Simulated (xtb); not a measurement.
# C3H4BF3N2 (B(pzH)F3): GFN2-xTB

We compute a geometry optimisation of C3H4BF3N2 (B(pzH)F3). 

The calculation is run with xtb 6.7.1.

4 further runs of the same task are left out: 4 set aside as unsound or not needed.

### 1 The molecule

C3H4BF3N2 has 13 atoms, charge 0, and is taken as a singlet. SMILES: `FB(F)(F)<-n1ccc[nH]1`. Geometry: relaxed at GFN2-xTB. The run starts from this shape.

Bond lengths: B1–N2 1.636 Å, N2–C3 1.322 Å, C3–C4 1.394 Å, C4–C5 1.381 Å, N2–N6 1.325 Å, C5–N6 1.336 Å, B1–F11 1.369 Å, B1–F12 1.355 Å, B1–F13 1.352 Å, C3–H7 1.071 Å, C4–H8 1.070 Å, C5–H9 1.071 Å, N6–H10 1.012 Å. Some angles: B1–N2–C3 131.6°, B1–N2–N6 120.3°, C3–N2–N6 108.2°, N2–B1–F11 102.7°, N2–B1–F12 106.2°, N2–B1–F13 106.6°, F11–B1–F12 112.7°, F11–B1–F13 113.6°, F12–B1–F13 113.9°, N2–C3–C4 108.9°.

### 2 A structure relaxation at GFN2-xTB

.CHRG

```
0
```

.UHF

```
0
```

coord

```
$coord
     -0.062266475806     -0.038266954024     -3.760441604438  b
     -0.123606985812     -0.138913767421     -0.671646459214  n
     -1.637220919853     -1.331633308240      0.917424238983  c
     -0.927099636741     -0.732609023995      3.382288509639  c
      1.101974892314      0.889607470429      3.139590983453  c
      1.517393386291      1.196215534149      0.667375678173  n
     -3.116668605562     -2.529851952082      0.232511902374  h
     -1.776966166769     -1.393427352515      5.093076467524  h
      2.230405950373      1.809847401338      4.545811781832  h
      2.840522926970      2.222355717082     -0.257701951615  h
      2.146747774836      1.217966281844     -4.246271293818  f
     -2.133160644000      1.290720737642     -4.471715620486  f
     -0.060055496241     -2.462048578730     -4.570283735146  f
$end
```

Started as:

```
$ xtb coord --opt vtight --gfn2 | tee coord.out
```

The program printed:

```text
* xtb version 6.7.1
   ID    Z sym.   atoms
    1    5 b      1
    2    7 n      2, 6
    3    6 c      3-5
    4    1 h      7-10
    5    9 f      11-13

           -------------------------------------------------
          |                Calculation Setup                |
           -------------------------------------------------

          program call               : xtb coord --opt vtight --gfn2
          coordinate file            : coord
          omp threads                :                     1

           -------------------------------------------------
          |                 G F N 2 - x T B                 |
           -------------------------------------------------

      * Hamiltonian:
        H0-scaling (s, p, d)           1.850000    2.230000    2.230000
        zeta-weighting                 0.500000
      * Dispersion:
        s8                             2.700000
        a1                             0.520000
        a2                             5.000000
        s9                             5.000000
      * Repulsion:
        kExp                           1.500000    1.000000
        rExp                           1.000000
      * Coulomb:
        alpha                          2.000000
        third order                    shell-resolved
        anisotropic                    true
        a3                             3.000000
        a5                             4.000000
        cn-shift                       1.200000
        cn-exp                         4.000000
        max-rad                        5.000000

          ...................................................
          :                      SETUP                      :
          :.................................................:
          :  # basis functions                  40          :
          :  # atomic orbitals                  40          :
          :  # shells                           22          :
          :  # electrons                        50          :
          :  max. iterations                   250          :
          :  Hamiltonian                  GFN2-xTB          :
          :  restarted?                      false          :
          :  GBSA solvation                  false          :
          :  PC potential                    false          :
          :  electronic temp.          300.0000000     K    :
          :  accuracy                    1.0000000          :
          :  -> integral cutoff          0.2500000E+02      :
          :  -> integral neglect         0.1000000E-07      :
          :  -> SCF convergence          0.1000000E-05 Eh   :
          :  -> wf. convergence          0.1000000E-03 e    :
          :  Broyden damping             0.4000000          :
          :  net charge                          0          :
          :  unpaired electrons                  0          :
          ...................................................

 iter      E             dE          RMSdq      gap      omega  full diag
   1    -29.9400682 -0.299401E+02  0.616E+00    5.54       0.0  T
   2    -30.1210518 -0.180984E+00  0.414E+00    4.67       1.0  T
   3    -30.1400635 -0.190117E-01  0.195E+00    4.79       1.0  T
[... 8 lines of this table left out ...]
  12    -30.1477733  0.534747E-09  0.256E-04    4.68     108.2  T

   *** convergence criteria satisfied after 12 iterations ***

         #    Occupation            Energy/Eh            Energy/eV
      -------------------------------------------------------------
         1        2.0000           -0.7860634             -21.3899
       ...           ...                  ...                  ...
        19        2.0000           -0.4735598             -12.8862
        20        2.0000           -0.4704687             -12.8021
        21        2.0000           -0.4665783             -12.6962
[... 8 lines of this table left out ...]
        30                          0.0766365               2.0854
       ...                                ...                  ...
        40                          0.6292939              17.1240
      -------------------------------------------------------------
                  HL-Gap            0.1719086 Eh            4.6779 eV
             Fermi-level           -0.3705582 Eh          -10.0834 eV

 SCC (total)                   0 d,  0 h,  0 min,  0.020 sec
 SCC setup                      ...        0 min,  0.000 sec (  0.984%)
 Dispersion                     ...        0 min,  0.000 sec (  0.658%)
 classical contributions        ...        0 min,  0.000 sec (  0.203%)
 integral evaluation            ...        0 min,  0.004 sec ( 18.392%)
 iterations                     ...        0 min,  0.011 sec ( 52.983%)
 molecular gradient             ...        0 min,  0.005 sec ( 25.599%)
 printout                       ...        0 min,  0.000 sec (  1.060%)

[... 3 lines left out ...]
         :: total energy             -29.897591946982 Eh    ::
[... 39 lines left out ...]
          :   energy convergence         0.1000000E-06 Eh   :
          :   grad. convergence          0.2000000E-03 Eh/α :
[... 26 lines left out ...]
 * total energy  :   -29.8975919 Eh     change       -0.1150205E-08 Eh
[... 15 lines left out ...]
 * total energy  :   -29.8975933 Eh     change       -0.1366956E-05 Eh
[... 15 lines left out ...]
 * total energy  :   -29.8975947 Eh     change       -0.1357682E-05 Eh
[... 15 lines left out ...]
 * total energy  :   -29.8975960 Eh     change       -0.1351047E-05 Eh
[... 15 lines left out ...]
 * total energy  :   -29.8975977 Eh     change       -0.1723320E-05 Eh
[... 15 lines left out ...]
 * total energy  :   -29.8975998 Eh     change       -0.2090793E-05 Eh
[... 15 lines left out ...]
 * total energy  :   -29.8976020 Eh     change       -0.2194036E-05 Eh
[... 15 lines left out ...]
 * total energy  :   -29.8976040 Eh     change       -0.2014300E-05 Eh
[... 15 lines left out ...]
 * total energy  :   -29.8976057 Eh     change       -0.1629849E-05 Eh
[... 15 lines left out ...]
 * total energy  :   -29.8976070 Eh     change       -0.1316307E-05 Eh
[... 15 lines left out ...]
 * total energy  :   -29.8976081 Eh     change       -0.1150864E-05 Eh
[... 15 lines left out ...]
 * total energy  :   -29.8976092 Eh     change       -0.1082161E-05 Eh
[... 15 lines left out ...]
 * total energy  :   -29.8976102 Eh     change       -0.1000416E-05 Eh
[... 15 lines left out ...]
 * total energy  :   -29.8976111 Eh     change       -0.9230629E-06 Eh
[... 15 lines left out ...]
 * total energy  :   -29.8976120 Eh     change       -0.8555939E-06 Eh
[... 15 lines left out ...]
 * total energy  :   -29.8976129 Eh     change       -0.8691474E-06 Eh
[... 15 lines left out ...]
 * total energy  :   -29.8976138 Eh     change       -0.9202986E-06 Eh
[... 15 lines left out ...]
 * total energy  :   -29.8976149 Eh     change       -0.1152967E-05 Eh
[... 15 lines left out ...]
 * total energy  :   -29.8976165 Eh     change       -0.1541878E-05 Eh
[... 16 lines left out ...]
 * total energy  :   -29.8976174 Eh     change       -0.9239231E-06 Eh
[... 25 lines left out ...]
 * total energy  :   -29.8976179 Eh     change       -0.4629197E-06 Eh
[... 15 lines left out ...]
 * total energy  :   -29.8976181 Eh     change       -0.2561064E-06 Eh
[... 14 lines left out ...]
 * total energy  :   -29.8976182 Eh     change       -0.4966669E-07 Eh
[... 4 lines left out ...]
   *** GEOMETRY OPTIMIZATION CONVERGED AFTER 23 ITERATIONS ***
[... 2 lines left out ...]
 total energy gain   :        -0.0000262 Eh       -0.0165 kcal/mol
[... 15 lines left out ...]
 final structure:
[... 43 lines left out ...]
          |                Final Singlepoint                |
[... 18 lines left out ...]
          :  -> SCF convergence          0.1000000E-05 Eh   :
          :  -> wf. convergence          0.1000000E-03 e    :
[... 10 lines left out ...]
   *** convergence criteria satisfied after 3 iterations ***
[... 25 lines left out ...]
         :::::::::::::::::::::::::::::::::::::::::::::::::::::
         ::                     SUMMARY                     ::
         :::::::::::::::::::::::::::::::::::::::::::::::::::::
         :: total energy             -29.897618181652 Eh    ::
         :: gradient norm              0.000065966104 Eh/a0 ::
         :: HOMO-LUMO gap              4.679876005145 eV    ::
         ::.................................................::
         :: SCC energy               -30.147685428270 Eh    ::
         :: -> isotropic ES            0.110809211023 Eh    ::
         :: -> anisotropic ES         -0.005642375039 Eh    ::
         :: -> anisotropic XC          0.001589148598 Eh    ::
         :: -> dispersion             -0.008628865955 Eh    ::
         :: repulsion energy           0.250067246618 Eh    ::
         :: add. restraining           0.000000000000 Eh    ::
         :: total charge               0.000000000000 e     ::
         :::::::::::::::::::::::::::::::::::::::::::::::::::::

           -------------------------------------------------
          |                Property Printout                |
           -------------------------------------------------

    * Orbital Energies and Occupations

         #    Occupation            Energy/Eh            Energy/eV
      -------------------------------------------------------------
         1        2.0000           -0.7861743             -21.3929
       ...           ...                  ...                  ...
        13        2.0000           -0.5312265             -14.4554
        14        2.0000           -0.5255050             -14.2997
        15        2.0000           -0.5172503             -14.0751
[... 20 lines of this table left out ...]
        36                          0.3690946              10.0436
       ...                                ...                  ...
        40                          0.6292236              17.1220
      -------------------------------------------------------------
                  HL-Gap            0.1719823 Eh            4.6799 eV
             Fermi-level           -0.3705333 Eh          -10.0827 eV

     #   Z          covCN         q      C6AA      α(0)
     1   5 b        2.976     0.626    13.253     6.073
     2   7 n        2.858    -0.034    21.894     6.949
     3   6 c        3.081     0.029    27.277     8.562
[... 9 lines of this table left out ...]
    13   9 f        0.722    -0.354    12.963     4.252

 Mol. C6AA /au·bohr⁶  :       1976.430943
 Mol. C8AA /au·bohr⁸  :      45457.506545
 Mol. α(0) /au        :         66.749776

Wiberg/Mayer (AO) data.
largest (>0.10) Wiberg bond orders for each atom

 ---------------------------------------------------------------------------
     #   Z sym  total        # sym  WBO       # sym  WBO       # sym  WBO
 ---------------------------------------------------------------------------
     1   5 b    3.317 --    13 f    0.897    12 f    0.896    11 f    0.866
                             2 n    0.637
     2   7 n    3.542 --     3 c    1.432     6 n    1.194     1 b    0.637
                             5 c    0.146
     3   6 c    3.961 --     2 n    1.432     4 c    1.409     7 h    0.962
                             6 n    0.117
     4   6 c    3.980 --     5 c    1.485     3 c    1.409     8 h    0.971
     5   6 c    3.952 --     4 c    1.485     6 n    1.327     9 h    0.964
                             2 n    0.146
     6   7 n    3.644 --     5 c    1.327     2 n    1.194    10 h    0.916
                             3 c    0.117
     7   1 h    0.991 --     3 c    0.962
     8   1 h    0.994 --     4 c    0.971
     9   1 h    0.993 --     5 c    0.964
    10   1 h    0.950 --     6 n    0.916
    11   9 f    0.964 --     1 b    0.866
    12   9 f    0.995 --     1 b    0.896
    13   9 f    0.995 --     1 b    0.897
 ---------------------------------------------------------------------------

Topologies differ in total number of bonds
Writing topology from bond orders to xtbtopo.mol

molecular dipole:
                 x           y           z       tot (Debye)
 q only:        0.388       0.279       3.088
   full:        0.519       0.375       3.185       8.259
molecular quadrupole (traceless):
                xx          xy          yy          xz          yz          zz
 q only:        5.589       4.009       3.215       0.333       0.285      -8.804
  q+dip:        6.173       5.805       2.728       0.227       0.205      -8.901
   full:        6.150       4.828       3.278       0.265       0.236      -9.428

           -------------------------------------------------
          |                Geometry Summary                 |
           -------------------------------------------------

      molecular mass/u    :      135.8836146
   center of mass at/Å    :        0.0025127       0.0042429      -0.7562554
  moments of inertia/u·Å² :        0.1508581E+03   0.4190736E+03   0.4720748E+03
rotational constants/cm⁻¹ :        0.1117450E+00   0.4022595E-01   0.3570966E-01

 * 12 selected distances

     #   Z          #   Z                                           value/Å
     2   7 n        3   6 c                                       1.3217551
     3   6 c        4   6 c                                       1.3938906 (max)
     4   6 c        5   6 c                                       1.3807429
     2   7 n        6   7 n                                       1.3248957
     5   6 c        6   7 n                                       1.3364312
     3   6 c        7   1 h                                       1.0707150
     4   6 c        8   1 h                                       1.0696580
     5   6 c        9   1 h                                       1.0711799
     6   7 n       10   1 h                                       1.0123474 (min)
     1   5 b       11   9 f                                       1.3694014
     1   5 b       12   9 f                                       1.3542917
     1   5 b       13   9 f                                       1.3538271

 * 6 distinct bonds (by element types)

   Z      Z             #   av. dist./Å        max./Å        min./Å
   1 H    6 C           3     1.0705176     1.0711799     1.0696580
   6 C    6 C           2     1.3873167     1.3938906     1.3807429
   1 H    7 N           1     1.0123474     1.0123474     1.0123474
   6 C    7 N           2     1.3290931     1.3364312     1.3217551
   7 N    7 N           1     1.3248957     1.3248957     1.3248957
   5 B    9 F           3     1.3591734     1.3694014     1.3538271

optimized geometry written to: xtbopt.coord

           -------------------------------------------------
          | TOTAL ENERGY              -29.897618181652 Eh   |
          | GRADIENT NORM               0.000065966104 Eh/α |
          | HOMO-LUMO GAP               4.679876005145 eV   |
           -------------------------------------------------

------------------------------------------------------------------------
------------------------------------------------------------------------
 total:
 * wall-time:     0 d,  0 h,  0 min,  0.347 sec
 *  cpu-time:     0 d,  0 h,  0 min,  0.346 sec
 * ratio c/w:     0.997 speedup
 SCF:
 * wall-time:     0 d,  0 h,  0 min,  0.020 sec
 *  cpu-time:     0 d,  0 h,  0 min,  0.020 sec
 * ratio c/w:     0.994 speedup
 ANC optimizer:
 * wall-time:     0 d,  0 h,  0 min,  0.303 sec
 *  cpu-time:     0 d,  0 h,  0 min,  0.302 sec
 * ratio c/w:     0.998 speedup
```

Standard error:

```text
normal termination of xtb
```

Wall time 0.41 s (1 thread of Intel Xeon at 2.50GHz (Skylake/Cascade Lake), shared host).

Steps, from the record of the run:

| step | energy from the first frame kept (eV) |
| --- | --- |
| 0 | 0.0000 |
| 1 | 0.0000 |
| 2 | -0.0001 |
| 3 | -0.0001 |
| 4 | -0.0002 |
| 5 | -0.0002 |
| 6 | -0.0003 |
| 7 | -0.0003 |
| 8 | -0.0004 |
| 9 | -0.0004 |
| 10 | -0.0004 |
| 11 | -0.0005 |
| 12 | -0.0005 |
| 13 | -0.0005 |
| 14 | -0.0005 |
| 15 | -0.0006 |
| 16 | -0.0006 |
| 17 | -0.0006 |
| 18 | -0.0007 |
| 19 | -0.0007 |
| 20 | -0.0007 |
| 21 | -0.0007 |
| 22 | -0.0007 |

After the run. Bond lengths: B1–N2 1.637 Å, N2–C3 1.322 Å, C3–C4 1.394 Å, C4–C5 1.381 Å, N2–N6 1.325 Å, C5–N6 1.336 Å, B1–F11 1.369 Å, B1–F12 1.354 Å, B1–F13 1.354 Å, C3–H7 1.071 Å, C4–H8 1.070 Å, C5–H9 1.071 Å, N6–H10 1.012 Å. Some angles: B1–N2–C3 131.5°, B1–N2–N6 120.4°, C3–N2–N6 108.1°, N2–B1–F11 102.7°, N2–B1–F12 106.4°, N2–B1–F13 106.4°, F11–B1–F12 113.1°, F11–B1–F13 113.2°, F12–B1–F13 113.9°, N2–C3–C4 108.9°.

### 3 Outcome

At GFN2-xTB:

| quantity | value |
| --- | --- |
| total energy at the end | -29.89762 Eh |
| dipole moment | 8.26 D |
| HOMO energy | -12.42 eV |
| LUMO energy | -7.74 eV |
| HOMO–LUMO gap | 4.68 eV |
| dispersion energy | -22.66 kJ/mol |
| mean polarisability (D4 model) | 66.7 bohr³ |

At the final geometry: Bond lengths: B1–N2 1.637 Å, N2–C3 1.322 Å, C3–C4 1.394 Å, C4–C5 1.381 Å, N2–N6 1.325 Å, C5–N6 1.336 Å, B1–F11 1.369 Å, B1–F12 1.354 Å, B1–F13 1.354 Å, C3–H7 1.071 Å, C4–H8 1.070 Å, C5–H9 1.071 Å, N6–H10 1.012 Å. Some angles: B1–N2–C3 131.5°, B1–N2–N6 120.4°, C3–N2–N6 108.1°, N2–B1–F11 102.7°, N2–B1–F12 106.4°, N2–B1–F13 106.4°, F11–B1–F12 113.1°, F11–B1–F13 113.2°, F12–B1–F13 113.9°, N2–C3–C4 108.9°. The optimisation took 23 steps and changed the energy by -0.001 eV.
